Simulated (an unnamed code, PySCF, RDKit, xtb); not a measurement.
# Solving CH2F2Ga, step by step, part 2 of 2

Given the formula CH2F2Ga (odd number of electrons) and nothing else, which arrangement of the atoms is the most stable in the gas at 298.15 K, and what are its properties?

xtb, the unnamed code and PySCF; isolated molecules. The steps go on from the part before.

## 13. Density, orbitals and dipole (PBE0/def2-TZVPD)

Input file input.yaml:

```yaml
crystal:
  periodic: [false, false, false]
  atoms:
    - symbol: C
      position_ang: [1.145003, -1.086592, -1.060582]
    - symbol: F
      position_ang: [1.513943, -2.213726, 1.948304]
    - symbol: F
      position_ang: [-1.040894, -2.739348, 0.657147]
    - symbol: Ga
      position_ang: [0.542519, -2.007643, 0.506369]
    - symbol: H
      position_ang: [0.509694, -0.977042, -1.944945]
    - symbol: H
      position_ang: [2.142893, -0.641090, -1.119442]
basis:
  gaussian:
    orbitals: def2-TZVPD
magnetization:
  spin_polarized: true
  initial_magnetization: 1
hamiltonian:
  xc: {name: PBE0}
output:
  forces: true
  orbitals: {seedname: orbitals}
```

Command:

```console
$ dft run input.yaml --threads 1 --pin off --max-ram 2610MiB --events-out events.jsonl --progress --plain --runs-dir runs
```

Standard output (excerpt; [...] marks lines left out):

```text
Warning: RAYON_NUM_THREADS=1 ignored (pool sized by the plan → 1); use --threads N
Functional definition: PBE0
  name "PBE0"
[...]
1094 factors; their error is unknown
[...]
mean field -58871.67009667 eV, -2163.4939714013 hartree, gradient 4.5e-6 eV, S^2 0.754639; 0 other end points of the search recorded, 0 dependent functions left out
[...]
reference -58871.67013690 eV, -2163.4939728797 hartree; 29, 28 occupied and 160, 161 virtual orbitals, 1094 factors
Total energy: -58871.67013690 eV, -2163.4939728797 hartree
Atom 0 at     1.145003    -1.086592    -1.060582 Å, force     0.054272     0.084981    -0.141796 eV/Å
Atom 1 at     1.513943    -2.213726     1.948304 Å, force    -0.119470     0.015610    -0.152710 eV/Å
Atom 2 at    -1.040894    -2.739348     0.657147 Å, force     0.178759     0.077012    -0.002099 eV/Å
Atom 3 at     0.542519    -2.007643     0.506369 Å, force     0.000449    -0.002455    -0.000096 eV/Å
Atom 4 at     0.509694    -0.977042    -1.944945 Å, force     0.212791    -0.032085     0.284740 eV/Å
Atom 5 at     2.142893    -0.641090    -1.119442 Å, force    -0.326801    -0.143063     0.011961 eV/Å
Dipole moment:     0.227511     0.348883    -0.592202 e Å
```

Wall time 31 s (1 thread of AMD EPYC (Zen 3), shared host); peak memory 0.52 GiB.

## 14. Frequencies after a tight-binding relaxation (GFN2-xTB)

Input file start.xyz:

```xyz
6
c954a
C      1.145003    -1.086592    -1.060582
F      1.513943    -2.213726     1.948304
F     -1.040894    -2.739348     0.657147
Ga     0.542519    -2.007643     0.506369
H      0.509694    -0.977042    -1.944945
H      2.142893    -0.641090    -1.119442
```

Command:

```console
$ xtb start.xyz --gfn 2 --ohess tight --uhf 1
```

Standard output (excerpt; [...] marks lines left out):

```text
* xtb version 6.7.1
[...]
          :  # basis functions                  24          :
[...]
          :  # electrons                        23          :
[...]
          :  Hamiltonian                  GFN2-xTB          :
[...]
          :  net charge                          0          :
          :  unpaired electrons                  1          :
[...]
   *** convergence criteria satisfied after 11 iterations ***
[...]
   *** GEOMETRY OPTIMIZATION CONVERGED AFTER 5 ITERATIONS ***
[...]
   *** convergence criteria satisfied after 3 iterations ***
[...]
         ::                     SUMMARY                     ::
         :::::::::::::::::::::::::::::::::::::::::::::::::::::
         :: total energy             -13.845585668299 Eh    ::
         :: gradient norm              0.000368098594 Eh/a0 ::
         :: HOMO-LUMO gap              3.152697884034 eV    ::
         ::.................................................::
         :: SCC energy               -13.896656006250 Eh    ::
         :: -> isotropic ES            0.052361087389 Eh    ::
         :: -> anisotropic ES         -0.001890375059 Eh    ::
         :: -> anisotropic XC          0.002230433571 Eh    ::
         :: -> dispersion             -0.002132651057 Eh    ::
         :: repulsion energy           0.051070337951 Eh    ::
         :: add. restraining           0.000000000000 Eh    ::
         :: total charge               0.000000000000 e     ::
         :::::::::::::::::::::::::::::::::::::::::::::::::::::
[...]
        12        1.0000           -0.4259948             -11.5919 (HOMO)
        13                         -0.3101352              -8.4392 (LUMO)
[...]
     #   Z          covCN         q      C6AA      α(0)
     1   6 C        2.717    -0.071    29.742     8.927
     2   9 F        0.693    -0.227    11.536     4.010
     3   9 F        0.693    -0.227    11.536     4.010
     4  31 Ga       2.251     0.253   212.328    32.678
     5   1 H        0.926     0.136     1.487     1.907
     6   1 H        0.926     0.136     1.487     1.907
[...]
          | TOTAL ENERGY              -13.845585668299 Eh   |
          | TOTAL ENTHALPY            -13.814255931458 Eh   |
          | TOTAL FREE ENERGY         -13.852302213767 Eh   |
          | GRADIENT NORM               0.000368127981 Eh/α |
[...]
```

## 15. Electronic excitations (TD-B3LYP/def2-SVPD)

Input file job.py:

```python
# [CH2][Ga]([F])[F]
from pyscf import gto, dft, tdscf

system = gto.M(
    atom=[
    ('C', (1.145003, -1.086592, -1.060582)),
    ('F', (1.513943, -2.213726, 1.948304)),
    ('F', (-1.040894, -2.739348, 0.657147)),
    ('Ga', (0.542519, -2.007643, 0.506369)),
    ('H', (0.509694, -0.977042, -1.944945)),
    ('H', (2.142893, -0.641090, -1.119442)),
],
    max_memory=1860,
    charge=0,
    spin=1,
    basis='def2-svpd',
    verbose=3,
)

mf = dft.UKS(system, xc='b3lyp')
mf = mf.density_fit(auxbasis='def2-universal-jkfit')
mf.grids.level = 2
mf.max_cycle = 100
mf.kernel()
if not mf.converged:
    mf = mf.newton().run(mf.mo_coeff, mf.mo_occ)

etot = mf.e_tot
print('E(%s) = %.9f' % ('B3LYP', etot))

td = mf.TDA()
td.nstates = 5
td.kernel()
td.analyze()
roots = td.e * 27.211386
osc = td.oscillator_strength()
print('state   eV      nm      f')
for i, (w, f) in enumerate(zip(roots, osc), 1):
    print('%3d %9.4f %8.1f %9.5f' % (i, w, 1239.842 / w, f))
```

Command:

```console
$ OMP_NUM_THREADS=1 python job.py
```

Standard output:

```text
WARN: HOMO -0.227819833628938 >= LUMO -0.227819833628939

converged SCF energy = -2163.51423296269  <S^2> = 0.75351551  2S+1 = 2.0035124
E(B3LYP) = -2163.514232963
Excitation energies (eV)
[4.12652751 5.07750633 5.52985694 5.75285118 5.95582688]

** Excitation energies and oscillator strengths **
state   eV      nm      f
  1    4.1265    300.5   0.00455
  2    5.0775    244.2   0.01508
  3    5.5299    224.2   0.00000
  4    5.7529    215.5   0.00461
  5    5.9558    208.2   0.00000
```

The roots found:

```tsv
excited state	energy (eV)	strength
1	4.127	0.0046
2	5.078	0.0151
3	5.530	0.0000
4	5.753	0.0046
5	5.956	0.0000
```

## 16. The cation at the same geometry (PBE0/def2-TZVPD)

Input file input.yaml:

```yaml
basis:
  gaussian:
    orbitals: def2-TZVPD
crystal:
  periodic: [false, false, false]
  atoms:
    - {symbol: C, position_ang: [1.145003, -1.086592, -1.060582]}
    - {symbol: F, position_ang: [1.513943, -2.213726, 1.948304]}
    - {symbol: F, position_ang: [-1.040894, -2.739348, 0.657147]}
    - {symbol: Ga, position_ang: [0.542519, -2.007643, 0.506369]}
    - {symbol: H, position_ang: [0.509694, -0.977042, -1.944945]}
    - {symbol: H, position_ang: [2.142893, -0.641090, -1.119442]}
hamiltonian:
  xc: pbe0
total_charge: 1
```

Command:

```console
$ dft run input.yaml --threads 1 --pin off --max-ram 2610MiB --events-out events.jsonl --progress --plain --runs-dir runs
```

Standard output:

```text
Warning: RAYON_NUM_THREADS=1 ignored (pool sized by the plan → 1); use --threads N
Functional definition: PBE0
  name "PBE0"
  parameter a = 0.25
  parameter kappa = 0.804
  parameter beta = 0.06672455060314922
  exchange = (1 - a)*pbe_x(kappa = kappa, mu = beta*pi^2/3) + a*exact_x
  correlation = pbe_c(beta = beta)
1094 factors; their error is unknown
mean field evaluation 1: about -58845.9978 eV, gradient 1.0e2 eV
mean field evaluation 2: about -58686.9855 eV, gradient 2.9e2 eV
mean field evaluation 4: about -58860.3348 eV, gradient 1.5e1 eV
mean field evaluation 8: about -58860.6860 eV, gradient 8.3e-2 eV
mean field evaluation 16: about -58860.8570 eV, gradient 4.0e-5 eV
mean field -58860.85695180 eV, -2163.0965956568 hartree, gradient 4.0e-5 eV, S^2 0.000000; 0 other end points of the search recorded, 0 dependent functions left out
reference -58860.85698979 eV, -2163.0965970529 hartree; 28, 28 occupied and 161, 161 virtual orbitals, 1094 factors
Total energy: -58860.85698979 eV, -2163.0965970529 hartree
```

Wall time 14 s (1 thread of AMD EPYC (Zen 3), shared host); peak memory 0.45 GiB.

Difference from the parent: 10.81 eV. Only this spin of the product was run; a higher spin can lie lower.

## 17. The anion at the same geometry (PBE0/def2-TZVPD)

Edit input.yaml of step 16 so:

```diff
@@ -1,4 +1 @@
-basis:
-  gaussian:
-    orbitals: def2-TZVPD
 crystal:
@@ -12,4 +9,6 @@
     - {symbol: H, position_ang: [2.142893, -0.641090, -1.119442]}
-hamiltonian:
-  xc: pbe0
-total_charge: 1
+basis:
+  gaussian: {orbitals: def2-TZVPD}
+total_charge: -1
+hamiltonian: {xc: pbe0}
+scf: {lower_state_search: off}
```

Command:

```console
$ dft run input.yaml --threads 1 --pin off --max-ram 2610MiB --events-out events.jsonl --progress --plain --runs-dir runs
```

Standard output (excerpt; [...] marks lines left out):

```text
Warning: RAYON_NUM_THREADS=1 ignored (pool sized by the plan → 1); use --threads N
Functional definition: PBE0
  name "PBE0"
[...]
1094 factors; their error is unknown
[...]
mean field -58873.36826067 eV, -2163.5563777774 hartree, gradient 8.0e-6 eV, S^2 0.000000; 0 other end points of the search recorded, 0 dependent functions left out
reference -58873.36830154 eV, -2163.5563792793 hartree; 29, 29 occupied and 160, 160 virtual orbitals, 1094 factors
Total energy: -58873.36830154 eV, -2163.5563792793 hartree
Checks for a lower state left out: stability, starts, cluster_reference, orbital_swaps, neighbouring_geometries, increment
```

It took 9.9 s on 1 thread of AMD EPYC (Zen 3), shared host; peak memory 0.45 GiB.

Parent less the species with the added electron: 1.70 eV.

## 18. The quartet at the same geometry (PBE0/def2-TZVPD)

Edit input.yaml of step 17 so:

```diff
@@ -10,5 +10,8 @@
 basis:
-  gaussian: {orbitals: def2-TZVPD}
-total_charge: -1
-hamiltonian: {xc: pbe0}
-scf: {lower_state_search: off}
+  gaussian:
+    orbitals: def2-TZVPD
+hamiltonian:
+  xc: {name: PBE0}
+magnetization:
+  spin_polarized: true
+  initial_magnetization: 3
```

Command:

```console
$ dft run input.yaml --threads 1 --pin off --max-ram 2610MiB --events-out events.jsonl --progress --plain --runs-dir runs
```

Standard output:

```text
Warning: RAYON_NUM_THREADS=1 ignored (pool sized by the plan → 1); use --threads N
Functional definition: PBE0
  name "PBE0"
  parameter a = 0.25
  parameter kappa = 0.804
  parameter beta = 0.06672455060314922
  exchange = (1 - a)*pbe_x(kappa = kappa, mu = beta*pi^2/3) + a*exact_x
  correlation = pbe_c(beta = beta)
1094 factors; their error is unknown
mean field evaluation 1: about -58860.3279 eV, gradient 3.7e1 eV
mean field evaluation 2: about -58853.8299 eV, gradient 6.3e1 eV
mean field evaluation 4: about -58864.7096 eV, gradient 2.5e0 eV
mean field evaluation 8: about -58864.7490 eV, gradient 2.3e-1 eV
mean field evaluation 16: about -58864.9283 eV, gradient 2.6e-3 eV
mean field evaluation 32: about -58864.8535 eV, gradient 4.0e0 eV
mean field -58864.92830020 eV, -2163.2462149509 hartree, gradient 3.6e-5 eV, S^2 3.760333; 6 other end points of the search recorded, 0 dependent functions left out
reference -58864.92835087 eV, -2163.2462168128 hartree; 30, 27 occupied and 159, 162 virtual orbitals, 1094 factors
Total energy: -58864.92835087 eV, -2163.2462168128 hartree
```

Wall time 55 s (1 thread of AMD EPYC (Zen 3), shared host); peak memory 0.53 GiB.

It lies 6.74 eV above the doublet.

## 19. Stability of the SCF solution (PBE0/def2-SVP)

Input file run.py:

```python
from pyscf import gto, dft

system = gto.M(
    atom='''
C      1.145003    -1.086592    -1.060582
F      1.513943    -2.213726     1.948304
F     -1.040894    -2.739348     0.657147
Ga     0.542519    -2.007643     0.506369
H      0.509694    -0.977042    -1.944945
H      2.142893    -0.641090    -1.119442
''',
    basis='def2-svp',
    max_memory=1860,
    spin=1,
    verbose=3,
)

calc0 = dft.UKS(system, xc='pbe0')
calc0 = calc0.density_fit(auxbasis='def2-universal-jkfit')
calc0.max_cycle = 100
calc0.grids.level = 3
calc0.kernel()
if not calc0.converged:
    calc0 = calc0.newton().run(calc0.mo_coeff, calc0.mo_occ)

energy = calc0.e_tot
print(f'total energy: {energy:.8f} hartree')
mo_i, mo_e, stable_i, stable_e = calc0.stability(internal=True, external=True, return_status=True)
print('stable: internal', stable_i, 'external', stable_e)
```

Command:

```console
$ OMP_NUM_THREADS=1 python run.py
```

Standard output:

```text
WARN: HOMO -0.225398241423661 >= LUMO -0.225398241423661

converged SCF energy = -2162.94836820627  <S^2> = 0.75412506  2S+1 = 2.0041208
total energy: -2162.94836821 hartree
<class 'pyscf.df.df_jk.DFUKS'> wavefunction is stable in the internal stability analysis
<class 'pyscf.df.df_jk.DFUKS'> wavefunction is stable in the real -> complex stability analysis
<class 'pyscf.df.df_jk.DFUKS'> wavefunction has an UHF/UKS -> GHF/GKS instability
stable: internal True external False
```

The stability test raises a flag; for an open shell a flag towards a general spinor solution can be the free rotation of the spin.

## 20. Summary of results

The summary covers parts 1 to 2.

| quantity | value |
| --- | --- |
| lowest structure found | [CH2][Ga]([F])[F], doublet, C2v |
| next finalist | F[CH2][Ga][F], doublet, 28.3 kcal/mol higher in G |
| share at equilibrium, among the finalists | 100.0 % |
| funnel | 24 starts, 11 minima at GFN2-xTB, 5 screening runs, 3 relaxed, 2 ranked |
| harmonic wavenumbers, lowest and highest (B3LYP-D3(BJ)/def2-SVP) | 151 and 3256 cm⁻¹ |
| rotational constants, same geometry | 0.2051, 0.1834, 0.09682 cm⁻¹ |
| dipole moment (PBE0/def2-TZVPD) | 3.48 D |
| HOMO energy (highest over α and β) (PBE0/def2-TZVPD) | -8.22 eV |
| LUMO energy (lowest over α and β) (PBE0/def2-TZVPD) | -3.53 eV |
| lowest excitation (TD-B3LYP/def2-SVPD) | 4.13 eV (f = 0.005) |
| strongest of the states computed, same level | 5.08 eV (f = 0.015) |
| vertical ionisation energy (to the singlet cation) | 10.81 eV |
| vertical electron affinity | 1.70 eV |
| vertical quartet less doublet | +6.74 eV |

What this shows: The lowest structure found is `[CH2][Ga]([F])[F]`. The margin of 28.3 kcal/mol over the next finalist is beyond the usual error of the last level; it says nothing of structures that weren't ranked. r2SCAN-D4/def2-SVP, B3LYP-D3(BJ)/def2-SVP, HF/def2-SVP and MP2/def2-SVP already put its bonding pattern lowest among the structures in one piece; GFN2-xTB and HF/STO-3G favour the doublet F[CH2][Ga][F] (c259a, not a finalist). One minimum inside the window was never screened. The stability test raises a flag; for an open shell a flag towards a general spinor solution can be the free rotation of the spin. The search is not exhaustive (a finite list of starts, one conformer a finalist), so a lower isomer can't be ruled out. Patterns outside the rules of the enumeration were met only by chance.
